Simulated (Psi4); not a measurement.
**CHClInNO (SMILES O=C=[N][InH][Cl]): HF/def2-SVP (core potential)**

What is the vertical singlet–triplet gap of CHClInNO at HF/def2-SVP (core potential)? 

The calculation is run with Psi4 1.11.

2 further runs of the same task are left out: 2 set aside as unsound or not needed. Runs told in other sessions of the task aren't counted.

### 1 The structure to begin with

CHClInNO: 6 atoms, total charge 0, spin state singlet. As SMILES, `O=C=[N][InH][Cl]`. The shape is that of a PBE0-D4/def2-TZVP optimisation. This is one conformer, not always the lowest.

Bond lengths: O1–C2 1.166 Å, C2–N3 1.205 Å, N3–In4 2.019 Å, In4–Cl5 2.315 Å, In4–H6 1.687 Å. Angles: O1–C2–N3 176.3°, C2–N3–In4 136.4°, N3–In4–Cl5 111.3°, N3–In4–H6 123.4°, Cl5–In4–H6 125.3°.

### 2 Energy and gradient at HF/def2-SVP (core potential)

The input, input.in:

```
memory 2200 MB

molecule molecule1 {
  0 1
  O      1.628000    -2.320400     0.058100
  C      0.896600    -1.470900     0.379300
  N      0.136700    -0.626900     0.782100
  In    -0.744200     1.027900     0.031300
  Cl    -0.127000     1.382000    -2.172000
  H     -1.790100     2.008300     0.921200
  symmetry c1
  no_reorient
  no_com
}

set basis def2-SVP
set puream true
set e_convergence 1e-09
set d_convergence 1e-08
set scf_type pk

e_tot, wfn = gradient('hf', return_wfn=True)
oeprop(wfn, 'DIPOLE', 'MULLIKEN_CHARGES', 'MAYER_INDICES')
```

The run is started by

```console
psi4 -i input.in -o input.out -n 1
```

input.out (excerpt; [...] marks lines left out):

```text
[...]
    !!!  WARNING: ECP capability is in beta. Please check occupations closely.  !!!
[...]
  Running in c1 symmetry.
[...]
  Nuclear repulsion =  275.012338807376466
[...]
  Multiplicity = 1
[...]
  Nalpha       = 30
  Nbeta        = 30
[...]
    Number of basis functions: 91
[...]
   @RHF iter   1:  -816.14950515654766   -1.83366e+00   5.94852e-03 ADIIS/DIIS
[...]
   @RHF iter  13:  -816.27186778396810   -2.72848e-12   4.68347e-09 DIIS
[...]
    Orbital Energies [Eh]
    ---------------------
    Doubly Occupied:
       1A   -104.778733     2A    -20.592344     3A    -15.572599
       4A    -11.397002     5A    -10.541041     6A     -8.015442
       7A     -8.013263     8A     -8.013085     9A     -5.447022
      10A     -3.708224    11A     -3.702415    12A     -3.700039
      13A     -1.437472    14A     -1.222988    15A     -1.118077
      16A     -1.092408    17A     -1.091647    18A     -1.091115
      19A     -1.088864    20A     -1.034645    21A     -0.725087
      22A     -0.678740    23A     -0.636602    24A     -0.633487
      25A     -0.542407    26A     -0.487439    27A     -0.462258
      28A     -0.451657    29A     -0.435355    30A     -0.432587
[...]
  @RHF Final Energy:  -816.27186778396810
   => Energetics <=
    Nuclear Repulsion Energy =            275.0123388073764659
    One-Electron Energy =               -1746.2803293672957352
    Two-Electron Energy =                 654.9961227759512212
    Total Energy =                       -816.2718677839681050
[...]
  -Total Gradient:
     Atom            X                  Y                   Z
    ------   -----------------  -----------------  -----------------
       1        0.025883792308    -0.031076733660    -0.009582174629
       2       -0.008280815196     0.014565392513    -0.005173782192
       3       -0.023256325421     0.025742823936     0.012489234548
       4        0.005348300934    -0.004108361569    -0.006306479158
       5       -0.002513847439    -0.002303126728     0.010572615317
       6        0.002818894815    -0.002819994500    -0.001999413877
[...]
 Multipole Moments:
 ------------------------------------------------------------------------------------
     Multipole            Electronic (a.u.)      Nuclear  (a.u.)        Total (a.u.)
 ------------------------------------------------------------------------------------
 L = 1.  Multiply by 2.5417464519 to convert [e a0] to [Debye]
 Dipole X            :         -0.5732604           -0.4096926           -0.9829530
 Dipole Y            :        -27.9089489           28.9341636            1.0252147
 Dipole Z            :         51.9080097          -51.2686477            0.6393620
 Magnitude           :                                                    1.5575768
[...]
  Mulliken Charges: (a.u.)
   Center  Symbol    Alpha    Beta     Spin     Total
       1     O     4.15902  4.15902  0.00000 -0.31803
       2     C     2.75756  2.75756  0.00000  0.48488
       3     N     3.84369  3.84369  0.00000 -0.68738
       4    IN     9.98228  9.98228  0.00000  1.03545
       5    CL     8.69222  8.69222  0.00000 -0.38445
       6     H     0.56523  0.56523  0.00000 -0.13047
   Total alpha = 30.00000, Total beta = 30.00000, Total charge =  0.00000
  Mayer Bond Indices:
[...]
```

Run time: 5.1 s. Hardware: 1 thread of Intel Xeon 6975P-C (Granite Rapids), shared host; peak memory 0.32 GiB.

### 3 The triplet: the energy at UHF/def2-SVP (core potential)

The input, chclinno.inp:

```
memory 2.2 GB

molecule m {
  0 3
  O      1.628000    -2.320400     0.058100
  C      0.896600    -1.470900     0.379300
  N      0.136700    -0.626900     0.782100
  In    -0.744200     1.027900     0.031300
  Cl    -0.127000     1.382000    -2.172000
  H     -1.790100     2.008300     0.921200
  units angstrom
  symmetry c1
  no_reorient
  no_com
}

set basis def2-SVP
set reference uhf
set puream true
set e_convergence 1e-09
set d_convergence 1e-08
set scf_type pk
set maxiter 100

energy_value, wavefunction = energy("scf", return_wfn=True)
oeprop(wavefunction, "MULLIKEN_CHARGES", "MAYER_INDICES", "QUADRUPOLE", title="SCF")
print_variables()
```

The run is started by

```console
psi4 -i chclinno.inp -o chclinno.out -n 1
```

chclinno.out (excerpt; [...] marks lines left out):

```text
[...]
    !!!  WARNING: ECP capability is in beta. Please check occupations closely.  !!!
[...]
  Running in c1 symmetry.
[...]
  Nuclear repulsion =  275.012338807376466
[...]
  Multiplicity = 3
[...]
  Nalpha       = 31
  Nbeta        = 29
[...]
    Number of basis functions: 91
[...]
   @UHF iter   1:  -815.82505074372023   -1.50921e+00   6.35514e-03 DIIS/ADIIS
[...]
   @UHF iter  34:  -816.04135613491087   -1.28466e-11   7.24225e-09 DIIS
[...]
   @S^2 Observed:                2.042586606E+00
[...]
  @UHF Final Energy:  -816.04135613491087
   => Energetics <=
    Nuclear Repulsion Energy =            275.0123388073764659
    One-Electron Energy =               -1745.8995066898571622
    Two-Electron Energy =                 654.8458117475698828
    Total Energy =                       -816.0413561349108704
  UHF NO Occupations:
  HONO-2 :   29  A 1.9800541
  HONO-1 :   30  A 1.0000000
  HONO-0 :   31  A 1.0000000
  LUNO+0 :   32  A 0.0199459
  LUNO+1 :   33  A 0.0004650
[...]
 Multipole Moments:
 ------------------------------------------------------------------------------------
     Multipole            Electronic (a.u.)      Nuclear  (a.u.)        Total (a.u.)
 ------------------------------------------------------------------------------------
 L = 1.  Multiply by 2.5417464519 to convert [e a0] to [Debye]
 Dipole X            :         -0.2504566           -0.4096926           -0.6601492
 Dipole Y            :        -26.6271803           28.9341636            2.3069834
 Dipole Z            :         52.4691161          -51.2686477            1.2004684
 Magnitude           :                                                    2.6831127
 L = 2.  Multiply by 1.3450342976 to convert [e a0^2] to [Debye ang]
 Quadrupole XX       :       -189.1009380          147.3649434          -41.7359947
 Quadrupole XY       :        219.5408542         -219.1799835            0.3608707
[...]
  Mulliken Charges: (a.u.)
   Center  Symbol    Alpha    Beta     Spin     Total
       1     O     4.16684  4.16371  0.00313 -0.33054
       2     C     2.77115  2.75570  0.01545  0.47315
       3     N     3.83973  3.82265  0.01708 -0.66237
       4    IN    10.63853  9.75675  0.88178  0.60472
       5    CL     8.78433  8.46209  0.32224 -0.24642
       6     H     0.79942  0.03910  0.76032  0.16148
   Total alpha = 31.00000, Total beta = 29.00000, Total charge =  0.00000
  Mayer Bond Indices:
[...]
```

It took 3.9 s on 1 thread of Intel Xeon 6975P-C (Granite Rapids), shared host; peak memory 0.32 GiB.

### 4 Summary of results

Level: HF/def2-SVP (core potential).

```
                                        quantity          value
                           singlet: total energy  -816.27187 Eh
                          singlet: dipole moment         3.96 D
                            singlet: HOMO energy      -11.77 eV
                            singlet: LUMO energy        0.63 eV
                          singlet: HOMO–LUMO gap       12.40 eV
               singlet: largest force on an atom     2.137 eV/Å
                           triplet: total energy  -816.04136 Eh
                          triplet: dipole moment         6.82 D
     triplet: HOMO energy (highest over α and β)       -6.13 eV
      triplet: LUMO energy (lowest over α and β)       -4.39 eV
                                   triplet: ⟨S²⟩          2.043
vertical energy of the triplet above the singlet       6.273 eV
```

**Reading.** At this shape the triplet lies 6.27 eV (605 kJ/mol) above the singlet. The largest force (singlet) is 2.14 eV/Å: the shape isn't a stationary point for this species at this level. Mulliken charges (singlet) run from -0.69 on N3 to +1.04 on In4.
